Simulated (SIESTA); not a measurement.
# Ta2C (P-3m1) in SIESTA: notebook, part 2 of 2

SIESTA 5.4.2. The steps go on from the part before.

## 3. Single point, LDA, 12.95 Å³/atom

Ta2C.fdf reads:

```
SystemName                      Ta2C
SystemLabel                     Ta2C
NumberOfSpecies                 2
NumberOfAtoms                   3
%block ChemicalSpeciesLabel
  1  73 Ta
  2   6 C
%endblock ChemicalSpeciesLabel

LatticeConstant                 1.0 Ang
%block LatticeVectors
     3.0424964951     0.0000000000     0.0000000000
    -1.5212482475     2.6348792556     0.0000000000
     0.0000000000     0.0000000000     4.8454247282
%endblock LatticeVectors
AtomicCoordinatesFormat         Fractional
%block AtomicCoordinatesAndAtomicSpecies
     0.6666666667     0.3333333333     0.7479900000  1  Ta
     0.3333333333     0.6666666667     0.2520100000  1  Ta
     0.0000000000     0.0000000000     0.0000000000  2  C
%endblock AtomicCoordinatesAndAtomicSpecies

%block kgrid.MonkhorstPack
   10   0   0  0.0
    0  10   0  0.0
    0   0   6  0.0
%endblock kgrid.MonkhorstPack
XC.Functional                   LDA
XC.Authors                      PW92
PAO.BasisSize                   DZP
PAO.EnergyShift                 0.003 Ry
Mesh.Cutoff                     800 Ry
OccupationFunction              FD
ElectronicTemperature           0.05 eV
MaxSCFIterations                120
SCF.MustConverge                false
SCF.Mixer.Method                Pulay
SCF.Mixer.Weight                0.25
SCF.Mixer.History               8
SCF.DM.Tolerance                5.0e-05
SCF.H.Tolerance                 1.0e-03 eV
WriteForces                     true
Charge.Mulliken                 end
%block PAO.Basis
  Ta 5
  n=5 0 2
    3.138 0.000
  n=6 0 2
    7.656 0.000
  n=5 1 2
    3.782 0.000
  n=6 1 1
    7.656
  n=5 2 2
    7.124 0.000
%endblock PAO.Basis
```

Potentials or basis: PseudoDojo 0.4 standard (LDA files), DZP (energy shift 0.003 Ry; two zetas on semicore shells).

Command:

```sh
siesta < Ta2C.fdf > Ta2C.out 2>&1
```

It converged, with:

```yaml
Free_energy: -3711.6035 eV
Pressure: 11.3 GPa
Largest_force: 0.823 eV/Å
Band_gap_on_the_k_mesh: none (metal or under the smearing width)
```

Caveat: short orbitals over semicore shells can move pressures by several GPa; the basis of atomic orbitals isn't converged, which shifts pressures, moduli and gaps.

## 4. Single point, LDA, 13.22 Å³/atom

Changes to Ta2C.fdf since step 3:

```diff
@@ -11,5 +11,5 @@
 %block LatticeVectors
-     3.0424964951     0.0000000000     0.0000000000
-    -1.5212482475     2.6348792556     0.0000000000
-     0.0000000000     0.0000000000     4.8454247282
+     3.0639232327     0.0000000000     0.0000000000
+    -1.5319616163     2.6534353547     0.0000000000
+     0.0000000000     0.0000000000     4.8795485618
 %endblock LatticeVectors
```

Command:

```sh
siesta < Ta2C.fdf > Ta2C.out 2>&1
```

It converged, with:

| Quantity | Value |
| --- | --- |
| Free energy | -3711.6430 eV |
| Pressure | 4.2 GPa |
| Largest force | 0.608 eV/Å |
| Band gap on the k mesh | none (metal or under the smearing width) |

Caveat: short orbitals over semicore shells can move pressures by several GPa; the basis of atomic orbitals isn't converged, which shifts pressures, moduli and gaps.

## 5. Single point, LDA, 13.50 Å³/atom

Changes to Ta2C.fdf since step 4:

```diff
@@ -11,5 +11,5 @@
 %block LatticeVectors
-     3.0639232327     0.0000000000     0.0000000000
-    -1.5319616163     2.6534353547     0.0000000000
-     0.0000000000     0.0000000000     4.8795485618
+     3.0850544055     0.0000000000     0.0000000000
+    -1.5425272027     2.6717354872     0.0000000000
+     0.0000000000     0.0000000000     4.9132016843
 %endblock LatticeVectors
```

Command:

```sh
siesta < Ta2C.fdf > Ta2C.out 2>&1
```

The run converged. Its results:

- Free energy: -3711.6480 eV
- Pressure: -2.2 GPa
- Largest force: 0.409 eV/Å
- Band gap on the k mesh: none (metal or under the smearing width)

Caveat: short orbitals over semicore shells can move pressures by several GPa; the basis of atomic orbitals isn't converged, which shifts pressures, moduli and gaps.

## 6. Single point, LDA, 13.77 Å³/atom

Changes to Ta2C.fdf since step 5:

```diff
@@ -11,5 +11,5 @@
 %block LatticeVectors
-     3.0850544055     0.0000000000     0.0000000000
-    -1.5425272027     2.6717354872     0.0000000000
-     0.0000000000     0.0000000000     4.9132016843
+     3.1059000000     0.0000000000     0.0000000000
+    -1.5529500000     2.6897883016     0.0000000000
+     0.0000000000     0.0000000000     4.9464000000
 %endblock LatticeVectors
```

Potentials or basis: PseudoDojo 0.4 standard (LDA files), DZP (energy shift 0.003 Ry; two zetas on semicore shells).

Command:

```sh
siesta < Ta2C.fdf > Ta2C.out 2>&1
```

Results (log left out):

```
Free energy            : -3711.6219 eV
Pressure               : -7.8 GPa
Largest force          : 0.227 eV/Å
Band gap on the k mesh : none (metal or under the smearing width)
```

Caveat: short orbitals over semicore shells can move pressures by several GPa; the basis of atomic orbitals isn't converged, which shifts pressures, moduli and gaps.

## 7. Single point, LDA, 14.05 Å³/atom

Changes to Ta2C.fdf since step 6:

```diff
@@ -11,5 +11,5 @@
 %block LatticeVectors
-     3.1059000000     0.0000000000     0.0000000000
-    -1.5529500000     2.6897883016     0.0000000000
-     0.0000000000     0.0000000000     4.9464000000
+     3.1264694736     0.0000000000     0.0000000000
+    -1.5632347368     2.7076019883     0.0000000000
+     0.0000000000     0.0000000000     4.9791585706
 %endblock LatticeVectors
```

Command:

```sh
siesta Ta2C.fdf > Ta2C.out 2>&1
```

It converged, with:

```yaml
Free_energy: -3711.5679 eV
Pressure: -13.0 GPa
Largest_force: 0.057 eV/Å
Band_gap_on_the_k_mesh: none (metal or under the smearing width)
```

Caveat: short orbitals over semicore shells can move pressures by several GPa; the basis of atomic orbitals isn't converged, which shifts pressures, moduli and gaps.

## 8. Single point, LDA, 14.33 Å³/atom

Changes to Ta2C.fdf since step 7:

```diff
@@ -11,5 +11,5 @@
 %block LatticeVectors
-     3.1264694736     0.0000000000     0.0000000000
-    -1.5632347368     2.7076019883     0.0000000000
-     0.0000000000     0.0000000000     4.9791585706
+     3.1467717923     0.0000000000     0.0000000000
+    -1.5733858962     2.7251843121     0.0000000000
+     0.0000000000     0.0000000000     5.0114916751
 %endblock LatticeVectors
```

Command:

```sh
siesta < Ta2C.fdf > Ta2C.out 2>&1
```

Results (log left out):

```yaml
Free_energy: -3711.4888 eV
Pressure: -17.6 GPa
Largest_force: 0.102 eV/Å
Band_gap_on_the_k_mesh: none (metal or under the smearing width)
```

Caveat: short orbitals over semicore shells can move pressures by several GPa; the basis of atomic orbitals isn't converged, which shifts pressures, moduli and gaps.

## 9. Single point, LDA, 14.60 Å³/atom

Changes to Ta2C.fdf since step 8:

```diff
@@ -11,5 +11,5 @@
 %block LatticeVectors
-     3.1467717923     0.0000000000     0.0000000000
-    -1.5733858962     2.7251843121     0.0000000000
-     0.0000000000     0.0000000000     5.0114916751
+     3.1668154652     0.0000000000     0.0000000000
+    -1.5834077326     2.7425426419     0.0000000000
+     0.0000000000     0.0000000000     5.0434128648
 %endblock LatticeVectors
```

Potentials or basis: PseudoDojo 0.4 standard (LDA files), DZP (energy shift 0.003 Ry; two zetas on semicore shells).

Command:

```sh
siesta Ta2C.fdf > Ta2C.out 2>&1
```

It converged, with:

```yaml
Free_energy: -3711.3872 eV
Pressure: -21.7 GPa
Largest_force: 0.251 eV/Å
Band_gap_on_the_k_mesh: none (metal or under the smearing width)
```

Caveat: short orbitals over semicore shells can move pressures by several GPa; the basis of atomic orbitals isn't converged, which shifts pressures, moduli and gaps.

## 10. Equation of state, LDA

This step only gathers the single runs of the series.

Results:

```yaml
Equilibrium_volume: 13.40 Å³/atom
Bulk_modulus_at_fixed_shape_and_positions: 304 GPa
Pressure_derivative_of_the_bulk_modulus: 4.2
```

Energy against volume, from the lowest point:
```tsv
volume (Å³/atom)	energy (meV/atom)
12.948	14.82
13.223	1.66
13.499	0.00
13.774	8.69
14.050	26.69
14.325	53.06
14.601	86.93
```

Caveat: short orbitals over semicore shells can move pressures by several GPa; the cell was scaled at fixed shape and fractional positions, which overstates the stiffness of a crystal with free parameters, most of all of layers and chains; the basis of atomic orbitals isn't converged, which shifts pressures, moduli and gaps. The run has no spin-orbit coupling, so splittings on Ta are missing.
